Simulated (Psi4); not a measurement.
# TlI (SMILES [I][Tl]): HF/def2-QZVPD (density fitting, core potential, sweep point 6)

Aim: the vertical ionisation energy of TlI at HF/def2-QZVPD (density fitting, core potential, sweep point 6), from 2 runs. 

The calculation is run with Psi4 1.11.

## Step 1: The structure to begin with

TlI has 2 atoms, charge 0, and is taken as a singlet. As SMILES, `[I][Tl]`. The shape comes from GFN2-xTB, which is rough for such elements, and wasn't checked as a minimum.

Bond lengths: I1–Tl2 2.824 Å.

## Step 2: A single-point energy at HF/def2-QZVPD (density fitting, core potential, sweep point 6)

job.dat reads:

```
memory 1600 MB

molecule geom {
  I      0.000000     0.000000     0.000000
  Tl     0.000000     0.000000     2.824060
  units angstrom
  symmetry c1
}

set {
  basis    def2-QZVPD
  puream   true
  scf_type df
}

energy("hf")
```

Run with:

```bash
$ psi4 -i job.dat -o job.out -n 1
```

job.out:

```text
[...]
    !!!  WARNING: ECP capability is in beta. Please check occupations closely.  !!!
[...]
  Running in c1 symmetry.
[...]
  Nuclear repulsion =   98.375401231471741
[...]
  Multiplicity = 1
[...]
  Nalpha       = 23
  Nbeta        = 23
[...]
    Number of basis functions: 179
[...]
   @DF-RHF iter   1:  -467.69516629052242   -3.22507e+00   6.09943e-03 ADIIS/DIIS
[...]
   @DF-RHF iter   9:  -468.26732905318431   -4.43053e-07   8.47176e-07 DIIS
[...]
    Orbital Energies [Eh]
    ---------------------
    Doubly Occupied:
       1A     -7.686441     2A     -5.676247     3A     -5.536081
       4A     -5.533814     5A     -5.533814     6A     -3.502806
       7A     -3.502805     8A     -3.498217     9A     -2.230727
      10A     -2.229468    11A     -2.229468    12A     -2.226959
      13A     -2.226959    14A     -0.889902    15A     -0.878287
      16A     -0.878287    17A     -0.873291    18A     -0.873291
      19A     -0.825601    20A     -0.498672    21A     -0.342320
      22A     -0.342320    23A     -0.324031
[...]
  @DF-RHF Final Energy:  -468.26732905318431
   => Energetics <=
    Nuclear Repulsion Energy =             98.3754012314717414
    One-Electron Energy =               -1016.6059319399990954
    Two-Electron Energy =                 449.9632016553430276
    Total Energy =                       -468.2673290531843122
[...]
 Multipole Moments:
 ------------------------------------------------------------------------------------
     Multipole            Electronic (a.u.)      Nuclear  (a.u.)        Total (a.u.)
 ------------------------------------------------------------------------------------
 L = 1.  Multiply by 2.5417464519 to convert [e a0] to [Debye]
 Dipole X            :          0.0000166            0.0000000            0.0000166
 Dipole Y            :          0.0000019            0.0000000            0.0000019
 Dipole Z            :         41.4395406          -39.5472645            1.8922761
 Magnitude           :                                                    1.8922761
[...]
```

Run time: 5.1 s. Hardware: 1 thread of Intel Xeon 6975P-C (Granite Rapids), shared host; peak memory 0.35 GiB.

## Step 3: The doublet cation at the same level

itl.in reads:

```
memory 1.6 GB

molecule {
  1 2
  I      0.000000     0.000000     0.000000
  Tl     0.000000     0.000000     2.824060
  units angstrom
  symmetry c1
}

set {
  reference uhf
  puream true
  scf_type df
  maxiter 150
}

result, w = energy('hf/def2-QZVPD', return_wfn=True)
print_variables()
```

Run with:

```bash
$ psi4 -n 1 itl.in itl.out
```

itl.out:

```text
[...]
    !!!  WARNING: ECP capability is in beta. Please check occupations closely.  !!!
[...]
  Running in c1 symmetry.
[...]
  Nuclear repulsion =   98.375401231471741
[...]
  Multiplicity = 2
[...]
  Nalpha       = 23
  Nbeta        = 22
[...]
    Number of basis functions: 179
[...]
   @DF-UHF iter   1:  -467.43270257275111   -2.96260e+00   5.60589e-03 ADIIS/DIIS
[...]
   @DF-UHF iter  18:  -467.97602419477170   -3.14624e-07   3.09191e-07 DIIS
[...]
   @S^2 Observed:                7.910832328E-01
[...]
    Orbital Energies [Eh]
    ---------------------
    Alpha Occupied:
       1A     -7.946951     2A     -5.903550     3A     -5.808565
       4A     -5.787721     5A     -5.787721     6A     -3.729071
       7A     -3.728126     8A     -3.728126     9A     -2.500148
      10A     -2.493783    11A     -2.493783    12A     -2.476485
      13A     -2.476485    14A     -1.138570    15A     -1.102317
      16A     -1.102317    17A     -1.101101    18A     -1.101101
      19A     -1.080249    20A     -0.737149    21A     -0.592439
      22A     -0.579527    23A     -0.579524
    Alpha Virtual:
      24A     -0.166343    25A     -0.166343    26A     -0.117052
[...]
  @DF-UHF Final Energy:  -467.97602419477170
   => Energetics <=
    Nuclear Repulsion Energy =             98.3754012314717414
    One-Electron Energy =               -1005.5802566927181942
    Two-Electron Energy =                 439.2288312664747423
    Total Energy =                       -467.9760241947716963
  UHF NO Occupations:
  HONO-2 :   21  A 1.9976580
  HONO-1 :   22  A 1.9833807
[...]
 Multipole Moments:
 ------------------------------------------------------------------------------------
     Multipole            Electronic (a.u.)      Nuclear  (a.u.)        Total (a.u.)
 ------------------------------------------------------------------------------------
 L = 1.  Multiply by 2.5417464519 to convert [e a0] to [Debye]
 Dipole X            :         -0.0002151            0.0000000           -0.0002151
 Dipole Y            :          0.0000233            0.0000000            0.0000233
 Dipole Z            :         40.6159654          -39.5472645            1.0687009
 Magnitude           :                                                    1.0687009
[...]
```

Wall time 6 s (1 thread of Intel Xeon 6975P-C (Granite Rapids), shared host); peak memory 0.35 GiB.

## Step 4: Results

At HF/def2-QZVPD (density fitting, core potential, sweep point 6):

| quantity | value |
| --- | --- |
| singlet TlI: total energy | -468.26733 Eh |
| singlet TlI: dipole moment | 4.81 D |
| singlet TlI: HOMO energy | -8.82 eV |
| singlet TlI: LUMO energy | 0.23 eV |
| singlet TlI: HOMO–LUMO gap | 9.05 eV |
| doublet cation: total energy | -467.97602 Eh |
| doublet cation: HOMO energy (highest over α and β) | -15.40 eV |
| doublet cation: LUMO energy (lowest over α and β) | -7.12 eV |
| doublet cation: ⟨S²⟩ | 0.791 |
| vertical ionisation energy (to the doublet cation) | 7.927 eV |

What this shows: The vertical ionisation energy comes to 7.93 eV (183 kcal/mol). The negative HOMO energy of the first species, 8.82 eV, lies 0.89 eV above that difference.
